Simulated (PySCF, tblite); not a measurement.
# CBr₂F₂: changes of charge, electronic excitations, part 2 of 3

tblite 0.8.0 and PySCF 2.14.0. Atoms count from 0. Earlier steps stand in the parts before.

### Step 14. Single point (CBr2F2): wB97X-D3(BJ)/ma-def2-TZVP in N,N-dimethylformamide

Geometry: PBE0-D3(BJ)/ma-def2-SVP.

The job: settings as JSON, then the geometry in Å.

```
{"job": {"kind": "sp", "xc": "wB97X", "basis": "ma-def2-TZVP", "d3": "d3bj", "grid": 2, "solvent": "N,N-dimethylformamide"}, "charge": 0, "multiplicity": 1}
F     -0.037498    -0.953774    -1.029566
C     -0.004952    -0.121607    -0.000168
F     -0.076924    -0.836764     1.111909
Br    -1.528600     1.065193    -0.092550
Br     1.665219     0.852656    -0.023997
```

The log of the run:

```text
final grid: 60568 points
cycle   1  E = -5386.0488965863  dE = -5.871e-05  |g| = 4.548e-03  |ddm| = 5.993e-02
cycle   2  E = -5386.0489011160  dE = -4.530e-06  |g| = 3.247e-03  |ddm| = 1.451e-02
cycle   3  E = -5386.0489027600  dE = -1.644e-06  |g| = 8.251e-04  |ddm| = 2.864e-03
cycle   4  E = -5386.0489029822  dE = -2.223e-07  |g| = 2.285e-04  |ddm| = 2.348e-03
cycle   5  E = -5386.0489030055  dE = -2.327e-08  |g| = 1.175e-04  |ddm| = 7.666e-04
cycle   6  E = -5386.0489030089  dE = -3.344e-09  |g| = 2.420e-05  |ddm| = 1.051e-04
converged SCF energy = -5386.0489030089
```

Run time: 8.6 s. Hardware: 1 thread of Arm Neoverse V1, shared host; peak memory 0.77 GiB.

### Step 15. Single point (CBr2F2+ (doublet), FC(F)(Br)[Br+]): wB97X-D3(BJ)/ma-def2-TZVP in N,N-dimethylformamide

Geometry: PBE0-D3(BJ)/ma-def2-SVP.

The job: settings as JSON, then the geometry in Å.

```
{"job": {"kind": "sp", "xc": "wB97X", "basis": "ma-def2-TZVP", "d3": "d3bj", "grid": 2, "solvent": "N,N-dimethylformamide"}, "charge": 1, "multiplicity": 2}
F     -0.913708    -0.172373    -1.112706
C     -0.249620    -0.026699    -0.021796
F     -1.002117    -0.045099     1.020721
Br     0.941344     1.534976    -0.065396
Br     1.258451    -1.278447     0.109935
```

The log of the run:

```text
final grid: 60568 points
cycle   1  E = -5385.7428799276  dE = -3.349e-04  |g| = 1.280e-02  |ddm| = 8.964e-02
cycle   2  E = -5385.7428908386  dE = -1.091e-05  |g| = 1.355e-02  |ddm| = 2.195e-02
cycle   3  E = -5385.7429467478  dE = -5.591e-05  |g| = 1.141e-03  |ddm| = 5.992e-03
cycle   4  E = -5385.7429481125  dE = -1.365e-06  |g| = 5.463e-04  |ddm| = 2.683e-03
cycle   5  E = -5385.7429485029  dE = -3.904e-07  |g| = 2.167e-04  |ddm| = 1.134e-03
cycle   6  E = -5385.7429486712  dE = -1.683e-07  |g| = 1.280e-04  |ddm| = 6.288e-04
cycle   7  E = -5385.7429487938  dE = -1.226e-07  |g| = 6.687e-05  |ddm| = 7.920e-04
cycle   8  E = -5385.7429488183  dE = -2.448e-08  |g| = 3.210e-05  |ddm| = 3.898e-04
cycle   9  E = -5385.7429488217  dE = -3.432e-09  |g| = 8.498e-06  |ddm| = 1.679e-04
converged SCF energy = -5385.7429488217
```

Run time: 18 s. Hardware: 1 thread of Arm Neoverse V1, shared host; peak memory 0.79 GiB.

### Step 16. Single point (CBr2F2− (doublet)): wB97X-D3(BJ)/ma-def2-TZVP

Geometry: PBE0-D3(BJ)/ma-def2-SVP, that of another charge or spin state.

The job: settings as JSON, then the geometry in Å.

```
{"job": {"kind": "sp", "xc": "wB97X", "basis": "ma-def2-TZVP", "d3": "d3bj", "grid": 2}, "charge": -1, "multiplicity": 2}
F     -0.037498    -0.953774    -1.029566
C     -0.004952    -0.121607    -0.000168
F     -0.076924    -0.836764     1.111909
Br    -1.528600     1.065193    -0.092550
Br     1.665219     0.852656    -0.023997
```

The log of the run:

```text
final grid: 60568 points
cycle   1  E = -5386.0210910871  dE = -7.364e-03  |g| = 2.103e-01  |ddm| = 1.507e+00
cycle   2  E = -5386.0165884848  dE =  4.503e-03  |g| = 2.477e-01  |ddm| = 1.471e+00
cycle   3  E = -5386.0408466595  dE = -2.426e-02  |g| = 2.069e-02  |ddm| = 4.680e-01
cycle   4  E = -5386.0410691831  dE = -2.225e-04  |g| = 7.965e-03  |ddm| = 9.347e-02
cycle   5  E = -5386.0412291633  dE = -1.600e-04  |g| = 3.912e-03  |ddm| = 1.602e-01
cycle   6  E = -5386.0413305208  dE = -1.014e-04  |g| = 2.599e-03  |ddm| = 1.970e-01
cycle   7  E = -5386.0413577508  dE = -2.723e-05  |g| = 1.473e-03  |ddm| = 9.282e-02
cycle   8  E = -5386.0413802255  dE = -2.247e-05  |g| = 7.565e-04  |ddm| = 1.277e-01
cycle   9  E = -5386.0413892642  dE = -9.039e-06  |g| = 3.224e-04  |ddm| = 1.097e-01
cycle  10  E = -5386.0413906333  dE = -1.369e-06  |g| = 1.611e-04  |ddm| = 4.141e-02
cycle  11  E = -5386.0413909596  dE = -3.263e-07  |g| = 6.875e-05  |ddm| = 2.470e-02
cycle  12  E = -5386.0413909884  dE = -2.879e-08  |g| = 4.000e-05  |ddm| = 8.968e-03
cycle  13  E = -5386.0413909923  dE = -3.876e-09  |g| = 1.241e-05  |ddm| = 1.231e-03
converged SCF energy = -5386.0413909923
```

Run time: 24 s. Hardware: 1 thread of Arm Neoverse V1, shared host; peak memory 0.78 GiB.

### Step 17. Optimising the geometry with GFN2-xTB

This step treats CBr₂F₂− (doublet), labelled `F[C](F)Br.[Br-]` (the label fixes atoms and charge, not where charge and spin sit).

The job: settings as JSON, then the geometry in Å.

```
{"job": {"kind": "relax", "xc": "GFN2-xTB", "basis": "xTB"}, "charge": -1, "multiplicity": 2}
F     -0.021300    -0.959900    -1.034800
C     -0.015700    -0.113000    -0.023200
F     -0.059500    -0.844400     1.115100
Br    -1.531100     1.079800    -0.113200
Br     1.662000     0.848800    -0.012700
```

The log of the run:

```text
step      E/eV     max force
  0    -542.51239    4.072
  1    -542.99398    3.070
  2    -543.66686    1.140
  3    -543.77662    0.591
  4    -543.81378    0.462
  5    -543.83251    0.425
  6    -543.84837    0.441
  7    -543.86417    0.444
  8    -543.88760    0.653
  9    -543.92232    0.818
 10    -543.96551    0.885
 11    -544.01250    0.645
 12    -544.04253    0.226
 13    -544.04446    0.155
 14    -544.04540    0.093
 15    -544.04617    0.073
 16    -544.04659    0.058
 17    -544.04699    0.066
 18    -544.04751    0.085
 19    -544.04850    0.096
 20    -544.04998    0.085
 21    -544.05126    0.076
 22    -544.05179    0.052
 23    -544.05201    0.049
 24    -544.05218    0.038
 25    -544.05234    0.023
 26    -544.05246    0.011
 27    -544.05250    0.004
```

Along the way:

```csv
step,energy from step 0 (eV),largest force (eV/Å)
0,0.0000,4.0721
1,-0.4816,3.0696
2,-1.1545,1.1401
3,-1.2642,0.5911
4,-1.3014,0.4624
5,-1.3201,0.4247
6,-1.3360,0.4406
7,-1.3518,0.4438
8,-1.3752,0.6533
9,-1.4099,0.8181
10,-1.4531,0.8853
11,-1.5001,0.6447
12,-1.5301,0.2257
13,-1.5321,0.1553
14,-1.5330,0.0927
15,-1.5338,0.0728
16,-1.5342,0.0577
17,-1.5346,0.0664
18,-1.5351,0.0853
19,-1.5361,0.0959
20,-1.5376,0.0854
21,-1.5389,0.0756
22,-1.5394,0.0524
23,-1.5396,0.0494
24,-1.5398,0.0381
25,-1.5399,0.0228
26,-1.5401,0.0114
27,-1.5401,0.0037
```

Close pairs (by a distance rule), those that changed most:

```csv
bond,before (Å),after (Å),change (Å)
C1–Br3,1.931,2.616,+0.685
C1–Br4,1.934,2.002,+0.068
F0–C1,1.319,1.349,+0.030
C1–F2,1.354,1.349,-0.004
```

The end geometry stands in the next job.

### Step 18. Vibrational analysis with GFN2-xTB

The job: settings as JSON, then the geometry in Å.

```
{"job": {"kind": "ir", "xc": "GFN2-xTB", "basis": "xTB"}, "charge": -1, "multiplicity": 2}
F      0.072584    -0.971362    -1.036602
C      0.116978    -0.103470    -0.004336
F      0.019957    -0.855302     1.112099
Br    -2.124658     1.238405    -0.135817
Br     1.949628     0.703137    -0.004087
```

The log of the run:

```text
mode    cm-1     km/mol
  1      50.0      0.38
  2     109.6      0.06
  3     125.4      0.85
  4     253.7      0.37
  5     275.0      0.26
  6     518.6     27.22
  7     567.1    153.22
  8    1011.2    208.60
  9    1029.2    218.46
ZPE 23.565  H(298)-E 43.011  G(298)-E -65.792 kJ/mol  S 364.93 J/(mol K)
```

Which atoms move in the most intense modes:

```
cm⁻¹  km/mol                                 atoms
  50     0.4  Br4 37 %, Br3 20 %, F2 18 %, F0 18 %
 125     0.8            Br3 55 %, F0 17 %, F2 16 %
 254     0.4            Br4 38 %, F2 27 %, F0 26 %
 275     0.3             F0 41 %, F2 40 %, C1 11 %
 519    27.2             F2 39 %, F0 39 %, C1 22 %
 567   153.2                               C1 84 %
1011   208.6             C1 69 %, F2 16 %, F0 15 %
1029   218.5             C1 61 %, F0 20 %, F2 19 %
```

### Step 19. Optimising the geometry at PBE0-D3(BJ)/ma-def2-SVP

This step treats CBr₂F₂− (doublet), labelled `F[C](F)Br.[Br-]` (the label fixes atoms and charge, not where charge and spin sit).

The job: settings as JSON, then the geometry in Å.

```
{"job": {"xc": "PBE0", "basis": "ma-def2-SVP", "d3": "d3bj", "grid": 1, "kind": "geom"}, "charge": -1, "multiplicity": 2}
F     -0.037498    -0.953774    -1.029566
C     -0.004952    -0.121607    -0.000168
F     -0.076924    -0.836764     1.111909
Br    -1.528600     1.065193    -0.092550
Br     1.665219     0.852656    -0.023997
```

The log of the run:

```text
step   0  E = -5384.47522297  max force = 0.068031
step   1  E = -5384.50605339  max force = 0.033147
step   2  E = -5384.51980340  max force = 0.010501
step   3  E = -5384.52177587  max force = 0.003819
step   4  E = -5384.52195158  max force = 0.001127
step   5  E = -5384.52196851  max force = 0.000323
step   6  E = -5384.52197448  max force = 0.000345
optimisation converged
```

Wall time 79 s (1 thread of Arm Neoverse V1, shared host).

The steps of the relaxation:

| step | energy from step 0 (eV) | largest force component (eV/Å) |
| --- | --- | --- |
| 0 | 0.0000 | 3.4983 |
| 1 | -0.8389 | 1.7045 |
| 2 | -1.2131 | 0.5400 |
| 3 | -1.2668 | 0.1964 |
| 4 | -1.2716 | 0.0580 |
| 5 | -1.2720 | 0.0166 |
| 6 | -1.2722 | 0.0177 |

Close pairs (by a distance rule), those that changed most:

```csv
bond,before (Å),after (Å),change (Å)
C1–Br3,1.934,2.344,+0.411
C1–Br4,1.934,2.249,+0.315
C1–F2,1.324,1.325,+0.001
F0–C1,1.324,1.325,+0.001
```

The next job starts from the end point, and lists it.

| at the end point | value |
| --- | --- |
| rotational constants (GHz, main isotopes) | 3.610, 0.689, 0.641 |
| ⟨S²⟩ | 0.757 |

### Step 20. Harmonic vibrations (CBr₂F₂− (doublet)): PBE0-D3(BJ)/ma-def2-SVP

The job: settings as JSON, then the geometry in Å.

```
{"job": {"xc": "PBE0", "basis": "ma-def2-SVP", "d3": "d3bj", "grid": 2, "kind": "hessian"}, "charge": -1, "multiplicity": 2}
F     -0.017441    -0.932580    -1.000334
C      0.016646    -0.062352    -0.002180
F     -0.076585    -0.772267     1.112521
Br    -2.043577     1.047977    -0.140302
Br     2.124428     0.722337    -0.004273
```

The log of the run:

```text
coarse grid: 30448 points
cycle   1  E = -5384.4108065828  dE = -1.861e+00  |g| = 4.817e-01  |ddm| = 2.209e+00
cycle   2  E = -5384.2150562462  dE =  1.958e-01  |g| = 8.308e-01  |ddm| = 1.552e+00
cycle   3  E = -5384.5185576239  dE = -3.035e-01  |g| = 8.003e-02  |ddm| = 1.202e+00
cycle   4  E = -5384.5211805168  dE = -2.623e-03  |g| = 3.864e-02  |ddm| = 3.734e-01
cycle   5  E = -5384.5219162184  dE = -7.357e-04  |g| = 9.987e-03  |ddm| = 6.771e-02
cycle   6  E = -5384.5219661604  dE = -4.994e-05  |g| = 3.939e-03  |ddm| = 2.088e-02
cycle   7  E = -5384.5219735617  dE = -7.401e-06  |g| = 7.628e-04  |ddm| = 1.248e-02
final grid: 60568 points
cycle   8  E = -5384.5219430710  dE = -7.186e-07  |g| = 5.021e-04  |ddm| = 3.103e-03
cycle   9  E = -5384.5219431763  dE = -1.053e-07  |g| = 4.807e-04  |ddm| = 1.885e-03
cycle  10  E = -5384.5219432534  dE = -7.710e-08  |g| = 1.158e-04  |ddm| = 5.949e-04
cycle  11  E = -5384.5219432661  dE = -1.272e-08  |g| = 7.257e-05  |ddm| = 3.165e-04
cycle  12  E = -5384.5219432712  dE = -5.100e-09  |g| = 1.315e-05  |ddm| = 2.661e-04
cycle  13  E = -5384.5219432714  dE = -1.473e-10  |g| = 8.191e-06  |ddm| = 3.333e-05
cycle  14  E = -5384.5219432714  dE = -7.458e-11  |g| = 3.325e-06  |ddm| = 4.936e-05
converged SCF energy = -5384.5219432714

mode    cm-1
  1     -49.1
  2      81.2
  3     176.1
  4     194.6
  5     240.8
  6     562.6
  7     620.8
  8    1080.9
  9    1134.8
ZPE 24.768  H(298)-E 44.280  G(298)-E -64.663 kJ/mol  S 365.40 J/(mol K)
```

It took 4.3 min on 1 thread of Arm Neoverse V1, shared host; peak memory 1.9 GiB.

Zero-point energy 24.77 kJ/mol (xTB gave 23.57). The log holds an imaginary mode, so this geometry is no minimum and the value is not that of one.

### Step 21. Relaxing the molecule at PBE0-D3(BJ)/ma-def2-SVP

This step treats CBr₂F₂− (doublet).

The job: settings as JSON, then the geometry in Å.

```
{"job": {"xc": "PBE0", "basis": "ma-def2-SVP", "d3": "d3bj", "grid": 1, "kind": "geom"}, "charge": -1, "multiplicity": 2}
F     -0.151591    -0.909519    -1.003596
C     -0.131456    -0.039124    -0.007300
F     -0.210149    -0.750615     1.105723
Br    -2.005424     1.009012    -0.136486
Br     2.173243     0.747006    -0.004888
```

The log of the run:

```text
step   0  E = -5384.52199654  max force = 0.003692
step   1  E = -5384.52063953  max force = 0.012022
step   2  E = -5384.52170978  max force = 0.006442
step   3  E = -5384.52199583  max force = 0.003154
step   4  E = -5384.52206248  max force = 0.001734
step   5  E = -5384.52207527  max force = 0.002352
step   6  E = -5384.52204777  max force = 0.002888
step   7  E = -5384.52210886  max force = 0.000924
step   8  E = -5384.52211540  max force = 0.000415
optimisation converged
```

It took 1.7 min on 1 thread of Arm Neoverse V1, shared host.

Along the way: (the energy doesn't fall at every step)

| step | energy from step 0 (eV) | largest force component (eV/Å) |
| --- | --- | --- |
| 0 | 0.0000 | 0.1899 |
| 1 | 0.0369 | 0.6182 |
| 2 | 0.0078 | 0.3313 |
| 3 | 0.0000 | 0.1622 |
| 4 | -0.0018 | 0.0892 |
| 5 | -0.0021 | 0.1209 |
| 6 | -0.0014 | 0.1485 |
| 7 | -0.0031 | 0.0475 |
| 8 | -0.0032 | 0.0213 |

Close pairs (by a distance rule), those that changed most:

| bond | before (Å) | after (Å) | change (Å) |
| --- | --- | --- | --- |
| C1–Br3 | 2.151 | 2.147 | -0.004 |
| C1–F2 | 1.323 | 1.327 | +0.003 |
| F0–C1 | 1.323 | 1.326 | +0.003 |

The next job starts from the end point, and lists it.

```csv
at the end point,value
point group (found at 0.08 Å tolerance),Cs
"rotational constants (GHz, main isotopes)","3.547, 0.694, 0.644"
⟨S²⟩,0.756
```

### Step 22. Harmonic vibrations (CBr2F2− (doublet), F[C](F)Br.[Br-]): PBE0-D3(BJ)/ma-def2-SVP

The job: settings as JSON, then the geometry in Å.

```
{"job": {"xc": "PBE0", "basis": "ma-def2-SVP", "d3": "d3bj", "grid": 2, "kind": "hessian"}, "charge": -1, "multiplicity": 2}
F     -0.123485    -0.966438    -0.964844
C     -0.136481    -0.051454    -0.005125
F     -0.312585    -0.707974     1.134251
Br    -1.940400     1.074335    -0.304572
Br     2.188641     0.709485     0.093978
```

The log of the run:

```text
coarse grid: 30448 points
cycle   1  E = -5384.4105037806  dE = -1.848e+00  |g| = 4.812e-01  |ddm| = 2.197e+00
cycle   2  E = -5384.2142236212  dE =  1.963e-01  |g| = 8.289e-01  |ddm| = 1.540e+00
cycle   3  E = -5384.5186684220  dE = -3.044e-01  |g| = 8.004e-02  |ddm| = 1.172e+00
cycle   4  E = -5384.5213004257  dE = -2.632e-03  |g| = 3.913e-02  |ddm| = 3.746e-01
cycle   5  E = -5384.5220498992  dE = -7.495e-04  |g| = 1.039e-02  |ddm| = 6.758e-02
cycle   6  E = -5384.5221062502  dE = -5.635e-05  |g| = 4.152e-03  |ddm| = 2.516e-02
cycle   7  E = -5384.5221144349  dE = -8.185e-06  |g| = 7.860e-04  |ddm| = 1.265e-02
final grid: 60568 points
cycle   8  E = -5384.5220322924  dE = -7.190e-07  |g| = 5.983e-04  |ddm| = 4.085e-03
cycle   9  E = -5384.5220323309  dE = -3.850e-08  |g| = 6.990e-04  |ddm| = 2.611e-03
cycle  10  E = -5384.5220325196  dE = -1.887e-07  |g| = 1.183e-04  |ddm| = 8.960e-04
cycle  11  E = -5384.5220325312  dE = -1.162e-08  |g| = 6.705e-05  |ddm| = 4.965e-04
cycle  12  E = -5384.5220325360  dE = -4.748e-09  |g| = 3.091e-05  |ddm| = 3.578e-04
cycle  13  E = -5384.5220325366  dE = -6.148e-10  |g| = 7.024e-06  |ddm| = 1.052e-04
cycle  14  E = -5384.5220325366  dE = -6.366e-11  |g| = 4.348e-06  |ddm| = 2.911e-05
converged SCF energy = -5384.5220325366

mode    cm-1
  1      53.9
  2      86.5
  3     169.2
  4     188.2
  5     264.2
  6     566.3
  7     618.7
  8    1077.0
  9    1134.8
ZPE 24.875  H(298)-E 44.303  G(298)-E -64.468 kJ/mol  S 364.82 J/(mol K)
```

Run time: 4.4 min. Hardware: 1 thread of Arm Neoverse V1, shared host; peak memory 1.9 GiB.

Zero-point energy 24.88 kJ/mol (xTB gave 23.57).

### Step 23. Single point (CBr₂F₂): wB97X-D3(BJ)/ma-def2-TZVP

Geometry: PBE0-D3(BJ)/ma-def2-SVP, that of another charge or spin state.

The job: settings as JSON, then the geometry in Å.

```
{"job": {"kind": "sp", "xc": "wB97X", "basis": "ma-def2-TZVP", "d3": "d3bj", "grid": 2}, "charge": 0, "multiplicity": 1}
F     -0.123485    -0.966438    -0.964844
C     -0.136481    -0.051454    -0.005125
F     -0.312585    -0.707974     1.134251
Br    -1.940400     1.074335    -0.304572
Br     2.188641     0.709485     0.093978
```

The log of the run:

```text
coarse grid: 30448 points
cycle   1  E = -5385.6639902848  dE = -1.595e+00  |g| = 1.107e+00  |ddm| = 1.895e+00
cycle   2  E = -5385.3571264751  dE =  3.069e-01  |g| = 1.766e+00  |ddm| = 1.609e+00
cycle   3  E = -5385.9720791999  dE = -6.150e-01  |g| = 1.403e-01  |ddm| = 9.413e-01
cycle   4  E = -5385.9735032595  dE = -1.424e-03  |g| = 6.828e-02  |ddm| = 9.574e-02
cycle   5  E = -5385.9743544048  dE = -8.511e-04  |g| = 1.361e-02  |ddm| = 5.201e-02
cycle   6  E = -5385.9744087122  dE = -5.431e-05  |g| = 6.786e-03  |ddm| = 1.620e-02
cycle   7  E = -5385.9744247055  dE = -1.599e-05  |g| = 1.135e-03  |ddm| = 1.005e-02
cycle   8  E = -5385.9744260237  dE = -1.318e-06  |g| = 3.848e-04  |ddm| = 3.403e-03
final grid: 60568 points
cycle   9  E = -5385.9744126152  dE = -1.554e-07  |g| = 2.660e-04  |ddm| = 1.061e-03
cycle  10  E = -5385.9744126517  dE = -3.654e-08  |g| = 3.107e-04  |ddm| = 5.988e-04
cycle  11  E = -5385.9744126794  dE = -2.770e-08  |g| = 7.460e-05  |ddm| = 2.231e-04
cycle  12  E = -5385.9744126927  dE = -1.323e-08  |g| = 4.475e-05  |ddm| = 3.452e-04
cycle  13  E = -5385.9744126952  dE = -2.507e-09  |g| = 1.485e-05  |ddm| = 1.693e-04
converged SCF energy = -5385.9744126952
```

It took 14 s on 1 thread of Arm Neoverse V1, shared host; peak memory 0.79 GiB.

### Step 24. Single point (CBr₂F₂− (doublet), F[C](F)Br.[Br-]): wB97X-D3(BJ)/ma-def2-TZVP

Geometry: PBE0-D3(BJ)/ma-def2-SVP.

The job: settings as JSON, then the geometry in Å.

```
{"job": {"kind": "sp", "xc": "wB97X", "basis": "ma-def2-TZVP", "d3": "d3bj", "grid": 2}, "charge": -1, "multiplicity": 2}
F     -0.123485    -0.966438    -0.964844
C     -0.136481    -0.051454    -0.005125
F     -0.312585    -0.707974     1.134251
Br    -1.940400     1.074335    -0.304572
Br     2.188641     0.709485     0.093978
```

The log of the run:

```text
final grid: 60568 points
cycle   1  E = -5386.0685858846  dE = -2.171e-02  |g| = 2.167e-01  |ddm| = 5.060e-01
cycle   2  E = -5386.0690730789  dE = -4.872e-04  |g| = 2.214e-01  |ddm| = 4.457e-01
cycle   3  E = -5386.0895192936  dE = -2.045e-02  |g| = 2.717e-02  |ddm| = 1.494e-01
cycle   4  E = -5386.0897697632  dE = -2.505e-04  |g| = 7.309e-03  |ddm| = 2.791e-02
cycle   5  E = -5386.0898526846  dE = -8.292e-05  |g| = 3.039e-03  |ddm| = 3.567e-02
cycle   6  E = -5386.0898650873  dE = -1.240e-05  |g| = 1.819e-03  |ddm| = 1.250e-02
cycle   7  E = -5386.0898682156  dE = -3.128e-06  |g| = 5.005e-04  |ddm| = 5.770e-03
cycle   8  E = -5386.0898690735  dE = -8.580e-07  |g| = 2.102e-04  |ddm| = 2.827e-03
cycle   9  E = -5386.0898692344  dE = -1.608e-07  |g| = 9.909e-05  |ddm| = 9.880e-04
cycle  10  E = -5386.0898692623  dE = -2.795e-08  |g| = 5.458e-05  |ddm| = 3.431e-04
cycle  11  E = -5386.0898692710  dE = -8.644e-09  |g| = 2.422e-05  |ddm| = 2.563e-04
converged SCF energy = -5386.0898692710
```

It took 26 s on 1 thread of Arm Neoverse V1, shared host; peak memory 0.79 GiB.

### Step 25. Single point (CBr₂F₂− (doublet), F[C](F)Br.[Br-]): wB97X-D3(BJ)/ma-def2-TZVP in N,N-dimethylformamide

Geometry: PBE0-D3(BJ)/ma-def2-SVP.

The job: settings as JSON, then the geometry in Å.

```
{"job": {"kind": "sp", "xc": "wB97X", "basis": "ma-def2-TZVP", "d3": "d3bj", "grid": 2, "solvent": "N,N-dimethylformamide"}, "charge": -1, "multiplicity": 2}
F     -0.123485    -0.966438    -0.964844
C     -0.136481    -0.051454    -0.005125
F     -0.312585    -0.707974     1.134251
Br    -1.940400     1.074335    -0.304572
Br     2.188641     0.709485     0.093978
```

The log of the run:

```text
final grid: 60568 points
cycle   1  E = -5386.1670944436  dE = -1.027e-03  |g| = 1.385e-02  |ddm| = 1.213e-01
cycle   2  E = -5386.1672614771  dE = -1.670e-04  |g| = 1.119e-02  |ddm| = 4.093e-02
cycle   3  E = -5386.1673272231  dE = -6.575e-05  |g| = 3.863e-03  |ddm| = 1.164e-02
cycle   4  E = -5386.1673684077  dE = -4.118e-05  |g| = 2.522e-03  |ddm| = 1.417e-02
cycle   5  E = -5386.1673904962  dE = -2.209e-05  |g| = 1.413e-03  |ddm| = 1.102e-02
cycle   6  E = -5386.1674005979  dE = -1.010e-05  |g| = 5.981e-04  |ddm| = 9.280e-03
cycle   7  E = -5386.1674023829  dE = -1.785e-06  |g| = 2.023e-04  |ddm| = 4.819e-03
cycle   8  E = -5386.1674024592  dE = -7.637e-08  |g| = 1.001e-04  |ddm| = 6.826e-04
cycle   9  E = -5386.1674024996  dE = -4.039e-08  |g| = 4.192e-05  |ddm| = 6.109e-04
cycle  10  E = -5386.1674025082  dE = -8.583e-09  |g| = 2.481e-05  |ddm| = 2.395e-04
converged SCF energy = -5386.1674025082
```

It took 20 s on 1 thread of Arm Neoverse V1, shared host; peak memory 0.76 GiB.

[end of part 2 of 3]
